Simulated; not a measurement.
# ZrCoGe: one candidate of a structure search, part 2 of 2

Aim: relax a trial structure of ZrCoGe and see where it ends.

DFT PBE, scalar-relativistic, plane waves, PAW. Earlier steps stand in the parts before.

### Step 4. Final relaxation

The end of the coarse run is made exact in the group found at a tolerance of 0.06 Å and reduced to its primitive cell. The moments had died out, so spin is switched off.

input.yaml reads:

```yaml
crystal:
  lattice:
    - [4.1832310224, 0.0, 0.0]
    - [-2.0916155112, 3.6227843353, 0.0]
    - [0.0, 0.0, 4.3953815542]
  atoms:
    - { symbol: Zr, position: [0.6666666667, 0.3333333333, 0.0] }
    - { symbol: Co, position: [0.0, 0.0, 0.0] }
    - { symbol: Ge, position: [0.0, 0.0, 0.5] }
basis:
  ecutwfc: 420
kpoints:
  mp_grid: { grid: [12, 12, 10] }
hamiltonian:
  xc: pbe
scf:
  occupations: { method: gaussian, width: 0.1 }
output:
  forces: true
  stress: true
  eigenvalues: true
relax:
  adjacent_minimum: "off"
  f_tol: 0.01
  max_steps: 80
  cell: { stress_tol: 0.05 }
```

Run with:

```sh
$ dft run input.yaml --threads 1 --pin off --max-ram 2560MiB --backend cpu --events-out ev --progress --plain --runs-dir out
```

The log of the run (excerpt; [...] marks lines left out):

```text
Warning: RAYON_NUM_THREADS=1 ignored (pool sized by the plan → 1); use --threads N
[...]
Pseudopotentials: kind: paw
Pseudopotential: Zr, paw, valence charge 12, recommended cutoff 420 eV (normal), Zr.paw
Pseudopotential: Co, paw, valence charge 17, recommended cutoff 420 eV (normal), Co.paw
Pseudopotential: Ge, paw, valence charge 14, recommended cutoff 420 eV (normal), Ge.paw
Functional definition: PBE
[...]
Crystal: 3 atoms, lattice volume = 66.612 Å³
[...]
  cell:  # Å, volume = 66.4960 Å³
    - [4.174001062540928, 0.0, 2.649968843042677e-34]
    - [-2.087000531270464, 3.614790955583683, 3.187446240298683e-20]
    - [2.7843607272801523e-34, 3.867202988901521e-20, 4.407169567069654]
  atoms:
    - { symbol: Zr, position: [0.6666666666666666, 0.3333333333333333, -4.622984182913892e-34] }
    - { symbol: Co, position: [-1.6447748512725933e-17, 4.961748888132959e-34, 7.789711574451915e-35] }
    - { symbol: Ge, position: [-1.6447748512725933e-17, 3.2958980806095626e-33, 0.5] }
```

It took 46 s on 1 thread of Intel Xeon 6975P-C (Granite Rapids), shared host; peak memory 0.58 GiB.

The steps of the relaxation:

```csv
step,energy from step 1 (eV/cell),largest force component (eV/Å),pressure (GPa),volume (Å³)
1,0.0000,0.0000,0.02,66.61
2,-0.0007,0.0000,0.03,66.51
3,-0.0008,0.0000,-0.01,66.50
4,-0.0008,0.0000,-0.01,66.50
```

Step 1 is the start. Step 4 repeats the geometry before it on a plane-wave basis chosen anew for that cell, so its energy need not be comparable with the rows above.

|  | before | after | change |
| --- | --- | --- | --- |
| a (Å) | 4.183 | 4.174 | -0.2 % |
| b (Å) | 4.183 | 4.174 | -0.2 % |
| c (Å) | 4.395 | 4.407 | +0.3 % |
| volume (Å³/atom) | 22.20 | 22.17 | -0.2 % |
| shortest distance (Å) | 2.198 | 2.204 | +0.3 % |
| space group (0.01 Å) | P-6m2 | P-6m2 | same |

The run keeps the 12 symmetry operations of the start, so it could not have lowered the symmetry.

### Step 5. Variant: xc_grid 4, xc lda, ecutwfc left out

input.yaml reads:

```yaml
crystal:
  lattice:
    - [4.1740010625, 0.0, 0.0]
    - [-2.0870005313, 3.6147909556, 0.0]
    - [0.0, 0.0, 4.4071695671]
  atoms:
    - { symbol: Zr, position: [0.6666666667, 0.3333333333, 0.0] }
    - { symbol: Co, position: [0.0, 0.0, 0.0] }
    - { symbol: Ge, position: [0.0, 0.0, 0.5] }
basis:
  xc_grid: 4
kpoints:
  mp_grid: { grid: [12, 12, 10] }
hamiltonian:
  xc: lda
scf:
  occupations: { method: gaussian, width: 0.1 }
output:
  forces: true
  eigenvalues: true
  stress: true
```

Run with:

```sh
$ dft run input.yaml --threads 1 --pin off --max-ram 2560MiB --backend cpu --events-out ev --progress --plain --runs-dir out
```

The log of the run (excerpt; [...] marks lines left out):

```text
Warning: RAYON_NUM_THREADS=1 ignored (pool sized by the plan → 1); use --threads N
[...]
[... 4 set-up lines as earlier in the session ...]
Functional definition: SPW92
[...]
Crystal: 3 atoms, lattice volume = 66.496 Å³
[...]
Fermi energy:    9.931378 eV
[...]
--- Forces (eV/Å), atoms counted from 1 ---
  atom   1  Zr     0.00000000     0.00000000     0.00000000
  atom   2  Co    -0.00000000     0.00000000     0.00000000
  atom   3  Ge     0.00000000     0.00000000     0.00000000
[...]
--- Stress (GPa, compression-positive) ---
       -5.694780      -0.000000       0.000000
       -0.000000      -5.694780       0.000000
        0.000000       0.000000      -7.527221
  P = ⅓ Tr σ = -6.3056 GPa (-63.056 kbar)
--- Band table (eV; the first three rows and the last of 114) ---
[... band rows left out ...]
[...]
```

Run time: 12 s. Hardware: 1 thread of Intel Xeon 6975P-C (Granite Rapids), shared host; peak memory 0.57 GiB.

| run | ending | energy change | pressure (GPa) | gap (eV) | force (eV/Å) | cycles | time |
| --- | --- | --- | --- | --- | --- | --- | --- |
| step 4 | converged | - | 0.0 | 0.00 | 0.00 | - | 46 s |
| variant | converged | not comparable | -6.3 | 0.00 | 0.00 | 8 | 12 s |

Total energies don't compare across a change of functional; the pressure goes from 0.0 to -6.3 GPa. The numerical grids changed too.

### Step 6. What came out

This closing draws on all 2 parts. Changes of volume or cell count from the first structure of part 1.

```
                              quantity                                                                       value
symmetry at the end (tolerance 0.05 Å)                                                 space group P-6m2 (No. 187)
                     conventional cell  a = 4.174 Å, b = 4.174 Å, c = 4.407 Å, α = 90.00°, β = 90.00°, γ = 120.00°
                                volume                                                               22.17 Å³/atom
              energy over the elements                                                               +0.16 eV/atom
                       gap on the mesh                                                                none (metal)
```

What this shows: The space group P-6m2 (No. 187) is kept, and the volume per atom grows by 22.4 % from the first guess. With a positive formation energy it can't be a ground state. No finished test with a distortion of lower symmetry is shown, so the end may be a saddle point. A spin-polarised run here lost its starting moments, which speaks against magnetism, though one start doesn't rule it out. Other magnetic orders were not searched.
